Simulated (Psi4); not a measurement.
# InNH3O (SMILES [NH2][In][OH]): UCAM-B3LYP/def2-TZVP (core potential, sweep point 3)

What is the vertical electron affinity of InNH3O at UCAM-B3LYP/def2-TZVP (core potential, sweep point 3)? 

Program for the calculation: Psi4 1.11.

### 1 The structure to begin with

InNH3O: 6 atoms, total charge 0, spin state doublet. As SMILES, `[NH2][In][OH]`. Geometry: relaxed at PBE0-D4/def2-TZVP. This is one conformer, not always the lowest.

Bond lengths: N1–In2 2.069 Å, In2–O3 2.009 Å, N1–H4 1.014 Å, N1–H5 1.016 Å, O3–H6 0.960 Å. Angles: N1–In2–O3 111.2°, In2–N1–H4 113.5°, In2–N1–H5 111.0°, In2–O3–H6 114.3°, H4–N1–H5 107.4°.

### 2 A single-point energy at UCAM-B3LYP/def2-TZVP (core potential, sweep point 3)

Contents of job.inp:

```
memory 1.6 GB

molecule system {
  0 2
  N     -0.980400    -0.217800    -1.044400
  In     0.940900    -0.096700    -0.287400
  O      0.933000    -0.108100     1.721700
  H     -1.045000     0.034400    -2.024100
  H     -1.612200     0.391600    -0.531900
  H      1.805600    -0.067200     2.120000
  symmetry c1
}

set basis def2-TZVP
set reference uks
set puream true
set scf_type pk
set dft_radial_points 99
set dft_spherical_points 590
set maxiter 150

result, w = energy('cam-b3lyp', return_wfn=True)
```

On the command line:

```console
$ psi4 -i job.inp -o job.out -n 1
```

job.out:

```text
[...]
    !!!  WARNING: ECP capability is in beta. Please check occupations closely.  !!!
[...]
  Running in c1 symmetry.
[...]
  Nuclear repulsion =  118.833842462071871
[...]
  Multiplicity = 2
[...]
  Nalpha       = 20
  Nbeta        = 19
[...]
    Number of basis functions: 130
[...]
   @UKS iter   1:  -321.26605860245593   -1.02906e+00   9.67153e-03 ADIIS/DIIS
[...]
   @UKS iter  12:  -321.90398925249411   -9.21443e-08   4.80424e-07 DIIS
[...]
   @S^2 Observed:                7.580658428E-01
[...]
    Orbital Energies [Eh]
    ---------------------
    Alpha Occupied:
       1A    -19.170422     2A    -14.370234     3A     -4.739562
       4A     -3.147808     5A     -3.142106     6A     -3.137352
       7A     -1.031694     8A     -0.918246     9A     -0.828755
      10A     -0.828574    11A     -0.825615    12A     -0.819854
      13A     -0.816263    14A     -0.536729    15A     -0.524456
      16A     -0.452032    17A     -0.399174    18A     -0.362706
      19A     -0.335404    20A     -0.266899
    Alpha Virtual:
      21A     -0.008991    22A      0.024184    23A      0.038260
      24A      0.092026    25A      0.103937    26A      0.144720
[...]
  @UKS Final Energy:  -321.90398925249411
   => Energetics <=
    Nuclear Repulsion Energy =            118.8338424620718712
    One-Electron Energy =                -752.2866249887048298
    Two-Electron Energy =                 335.7482597613212079
    DFT Exchange-Correlation Energy =     -24.1994664871823346
    Empirical Dispersion Energy =           0.0000000000000000
    VV10 Nonlocal Energy =                  0.0000000000000000
    Total Energy =                       -321.9039892524941138
[...]
 Multipole Moments:
 ------------------------------------------------------------------------------------
     Multipole            Electronic (a.u.)      Nuclear  (a.u.)        Total (a.u.)
 ------------------------------------------------------------------------------------
 L = 1.  Multiply by 2.5417464519 to convert [e a0] to [Debye]
 Dipole X            :         17.7843061          -17.1659234            0.6183827
 Dipole Y            :          0.4005529            0.0618684            0.4624213
 Dipole Z            :        -10.9154033           10.2217408           -0.6936625
 Magnitude           :                                                    1.0379780
[...]
```

It took 41 s on 1 thread of Intel Xeon Platinum 8488C (Sapphire Rapids), shared host; peak memory 1.2 GiB.

### 3 The singlet anion, same level

Contents of input.dat:

```
memory 1600 mb

molecule {
  -1 1
  N     -0.980400    -0.217800    -1.044400
  In     0.940900    -0.096700    -0.287400
  O      0.933000    -0.108100     1.721700
  H     -1.045000     0.034400    -2.024100
  H     -1.612200     0.391600    -0.531900
  H      1.805600    -0.067200     2.120000
  units angstrom
  symmetry c1
}

set puream true
set scf_type pk
set dft_radial_points 99
set dft_spherical_points 590

E = energy("cam-b3lyp/def2-TZVP")
```

On the command line:

```console
$ psi4 -i input.dat -o output.dat -n 1
```

output.dat:

```text
[...]
    !!!  WARNING: ECP capability is in beta. Please check occupations closely.  !!!
[...]
  Running in c1 symmetry.
[...]
  Nuclear repulsion =  118.833842462071871
[...]
  Multiplicity = 1
[...]
  Nalpha       = 20
  Nbeta        = 20
[...]
    Number of basis functions: 130
[...]
   @RKS iter   1:  -321.16957275845027   -9.32577e-01   1.05313e-02 ADIIS/DIIS
[...]
   @RKS iter  10:  -321.95814414217750   -2.29385e-07   9.47419e-07 DIIS
[...]
    Orbital Energies [Eh]
    ---------------------
    Doubly Occupied:
       1A    -18.949983     2A    -14.147829     3A     -4.488081
       4A     -2.896409     5A     -2.889123     6A     -2.887484
       7A     -0.816003     8A     -0.700529     9A     -0.578402
      10A     -0.576948    11A     -0.576274    12A     -0.570401
      13A     -0.569713    14A     -0.331020    15A     -0.312284
      16A     -0.231016    17A     -0.178570    18A     -0.154396
      19A     -0.123043    20A     -0.022953
[...]
  @RKS Final Energy:  -321.95814414217750
   => Energetics <=
    Nuclear Repulsion Energy =            118.8338424620718712
    One-Electron Energy =                -761.1954958644407725
    Two-Electron Energy =                 344.7489593589107812
    DFT Exchange-Correlation Energy =     -24.3454500987193541
    Empirical Dispersion Energy =           0.0000000000000000
    VV10 Nonlocal Energy =                  0.0000000000000000
    Total Energy =                       -321.9581441421775025
[...]
 Multipole Moments:
 ------------------------------------------------------------------------------------
     Multipole            Electronic (a.u.)      Nuclear  (a.u.)        Total (a.u.)
 ------------------------------------------------------------------------------------
 L = 1.  Multiply by 2.5417464519 to convert [e a0] to [Debye]
 Dipole X            :         17.2743003          -17.1659234            0.1083770
 Dipole Y            :          0.4176169            0.0618684            0.4794853
 Dipole Z            :        -10.3861853           10.2217408           -0.1644445
 Magnitude           :                                                    0.5183568
[...]
```

It took 26 s on 1 thread of Intel Xeon Platinum 8488C (Sapphire Rapids), shared host; peak memory 1.2 GiB.

### 4 Outcome

At UCAM-B3LYP/def2-TZVP (core potential, sweep point 3):

```
                                                            quantity          value
                                        doublet InNH3O: total energy  -321.90399 Eh
                                       doublet InNH3O: dipole moment         2.64 D
                  doublet InNH3O: HOMO energy (highest over α and β)       -7.26 eV
                   doublet InNH3O: LUMO energy (lowest over α and β)       -2.38 eV
                                                doublet InNH3O: ⟨S²⟩          0.758
                                         singlet anion: total energy  -321.95814 Eh
                                          singlet anion: HOMO energy       -0.62 eV
                                          singlet anion: LUMO energy        4.60 eV
singlet anion: HOMO–LUMO gap (to an unbound level, set by the basis)        5.23 eV
                   vertical electron affinity (to the singlet anion)       1.474 eV
```

At fixed nuclei the extra electron is bound by 1.47 eV (34 kcal/mol). 
